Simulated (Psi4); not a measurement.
# InHBr (SMILES [Br][InH]): UPBE0/def2-TZVP (core potential, ints tolerance 1e-08, sweep point 4)

What is the vertical doublet–quartet gap of InHBr at UPBE0/def2-TZVP (core potential, ints tolerance 1e-08, sweep point 4)? The job is set up through a Python script.

Program for the calculation: Psi4 1.11.

4 further runs of the same task are left out: 4 set aside as unsound or not needed.

### 1 Starting point

InHBr: 3 atoms, total charge 0, spin state doublet. As SMILES, `[Br][InH]`. The shape is that of a PBE0-D4/def2-TZVP optimisation.

Bond lengths: Br1–In2 2.511 Å, In2–H3 1.772 Å. Angles: Br1–In2–H3 115.9°.

### 2 The energy at UPBE0/def2-TZVP (core potential, ints tolerance 1e-08, sweep point 4)

Input file run.py:

```python
import psi4

psi4.set_memory('1600 MB')
psi4.set_num_threads(1)
psi4.set_output_file('psi4.out', False)

geom = psi4.geometry("""
0 2
Br     1.752400    -0.309300     0.917000
In    -0.424600    -0.617800    -0.295300
H     -1.338700     0.862200    -0.635000
symmetry c1
""")

options = {'reference': 'uks', 'puream': True, 'scf_type': 'direct', 'dft_radial_points': 99, 'dft_spherical_points': 590, 'ints_tolerance': 1e-08, 'maxiter': 150}
psi4.set_options(options)

E, wfn = psi4.energy('pbe0/def2-TZVP', molecule=geom, return_wfn=True)
print('E =', round(E, 9))
```

Run with:

```
$ python run.py
```

psi4.out:

```text
[...]
    !!!  WARNING: ECP capability is in beta. Please check occupations closely.  !!!
[...]
  Running in c1 symmetry.
[...]
  Nuclear repulsion =  166.249835763362228
[...]
  Multiplicity = 2
[...]
  Nalpha       = 29
  Nbeta        = 28
[...]
    Number of basis functions: 104
[...]
   @DF-UKS iter   1: -2764.16472954493292   -1.94848e+00   1.53949e-02 ADIIS/DIIS
[...]
   @UKS iter  11: -2764.61441424006352   -3.84916e-08   3.28158e-07 DIIS
[...]
   @S^2 Observed:                7.566000864E-01
[...]
    Orbital Energies [Eh]
    ---------------------
    Alpha Occupied:
       1A   -483.235066     2A    -62.635275     3A    -56.407831
       4A    -56.406124     5A    -56.405947     6A     -8.754307
       7A     -6.561582     8A     -6.556389     9A     -6.555781
      10A     -4.739944    11A     -3.138184    12A     -3.132348
      13A     -3.128977    14A     -2.647658    15A     -2.646321
      16A     -2.645806    17A     -2.641754    18A     -2.641737
      19A     -0.816368    20A     -0.807349    21A     -0.805827
      22A     -0.803070    23A     -0.800812    24A     -0.750686
      25A     -0.439508    26A     -0.340507    27A     -0.302231
      28A     -0.300946    29A     -0.229761
    Alpha Virtual:
[...]
  @UKS Final Energy: -2764.61441424006352
   => Energetics <=
    Nuclear Repulsion Energy =            166.2498357633622277
    One-Electron Energy =               -4250.4638471333310008
    Two-Electron Energy =                1401.2935969136080985
    DFT Exchange-Correlation Energy =     -81.6939997837026510
    Empirical Dispersion Energy =           0.0000000000000000
    VV10 Nonlocal Energy =                  0.0000000000000000
    Total Energy =                      -2764.6144142400635246
[...]
 Multipole Moments:
 ------------------------------------------------------------------------------------
     Multipole            Electronic (a.u.)      Nuclear  (a.u.)        Total (a.u.)
 ------------------------------------------------------------------------------------
 L = 1.  Multiply by 2.5417464519 to convert [e a0] to [Debye]
 Dipole X            :        -55.8378507           54.7982429           -1.0396078
 Dipole Y            :         -9.2236094            8.9543509           -0.2692584
 Dipole Z            :          0.0000010            0.0000000            0.0000010
 Magnitude           :                                                    1.0739109
[...]
```

On the terminal:

```text
E = -2764.61441424
```

It took 8.7 s on 1 thread of AMD EPYC 9R45 (Zen 5), shared host; peak memory 0.66 GiB.

### 3 The quartet, same level

Input file brhin.py:

```python
import psi4

psi4.set_memory(1600000000)
psi4.set_num_threads(1)
psi4.set_output_file('output.dat', False)

molecule = psi4.geometry("""
0 4
Br     1.752400    -0.309300     0.917000
In    -0.424600    -0.617800    -0.295300
H     -1.338700     0.862200    -0.635000
symmetry c1
""")

options = {'basis': 'def2-TZVP', 'reference': 'uks', 'puream': True, 'scf_type': 'direct', 'dft_radial_points': 99, 'dft_spherical_points': 590, 'ints_tolerance': 1e-08, 'maxiter': 150}
psi4.set_options(options)

result, w = psi4.energy('PBE0', return_wfn=True)
print('E =', round(result, 9))
```

Run with:

```
$ python brhin.py
```

output.dat:

```text
[...]
    !!!  WARNING: ECP capability is in beta. Please check occupations closely.  !!!
[...]
  Running in c1 symmetry.
[...]
  Nuclear repulsion =  166.249835763362228
[...]
  Multiplicity = 4
[...]
  Nalpha       = 30
  Nbeta        = 27
[...]
    Number of basis functions: 104
[...]
   @DF-UKS iter   1: -2764.03451862411657   -1.81827e+00   1.44777e-02 DIIS/ADIIS
[...]
   @UKS iter  18: -2764.44359051455785   -3.29092e-08   4.65989e-07 DIIS
[...]
   @S^2 Observed:                3.763546441E+00
[...]
    Orbital Energies [Eh]
    ---------------------
    Alpha Occupied:
       1A   -483.311749     2A    -62.710916     3A    -56.486272
       4A    -56.481378     5A    -56.480542     6A     -8.830468
       7A     -6.644434     8A     -6.630478     9A     -6.627885
      10A     -4.727503    11A     -3.123564    12A     -3.121943
      13A     -3.115983    14A     -2.728427    15A     -2.725621
      16A     -2.723503    17A     -2.713122    18A     -2.713038
      19A     -0.851065    20A     -0.801440    21A     -0.790829
      22A     -0.789459    23A     -0.786801    24A     -0.783110
      25A     -0.477939    26A     -0.398683    27A     -0.375831
      28A     -0.359219    29A     -0.246248    30A     -0.142096
    Alpha Virtual:
[...]
  @UKS Final Energy: -2764.44359051455785
   => Energetics <=
    Nuclear Repulsion Energy =            166.2498357633622277
    One-Electron Energy =               -4248.0369922491918260
    Two-Electron Energy =                1398.9948026116228448
    DFT Exchange-Correlation Energy =     -81.6512366403514847
    Empirical Dispersion Energy =           0.0000000000000000
    VV10 Nonlocal Energy =                  0.0000000000000000
    Total Energy =                      -2764.4435905145583092
[...]
 Multipole Moments:
 ------------------------------------------------------------------------------------
     Multipole            Electronic (a.u.)      Nuclear  (a.u.)        Total (a.u.)
 ------------------------------------------------------------------------------------
 L = 1.  Multiply by 2.5417464519 to convert [e a0] to [Debye]
 Dipole X            :        -54.6137064           54.7982429            0.1845366
 Dipole Y            :         -8.8381584            8.9543509            0.1161926
 Dipole Z            :          0.0005797            0.0000000            0.0005797
 Magnitude           :                                                    0.2180706
[...]
```

Standard output:

```text
E = -2764.443590515
```

It took 12 s on 1 thread of AMD EPYC 9R45 (Zen 5), shared host; peak memory 0.66 GiB.

### 4 Results

At UPBE0/def2-TZVP (core potential, ints tolerance 1e-08, sweep point 4):

| quantity | value |
| --- | --- |
| doublet: total energy | -2764.61441 Eh |
| doublet: dipole moment | 2.73 D |
| doublet: HOMO energy (highest over α and β) | -6.25 eV |
| doublet: LUMO energy (lowest over α and β) | -3.45 eV |
| doublet: ⟨S²⟩ | 0.757 |
| quartet: total energy | -2764.44359 Eh |
| quartet: dipole moment | 0.55 D |
| quartet: HOMO energy (highest over α and β) | -3.87 eV |
| quartet: ⟨S²⟩ | 3.764 |
| vertical energy of the quartet above the doublet | 4.648 eV |

At this shape the quartet lies 4.65 eV (448 kJ/mol) above the doublet.
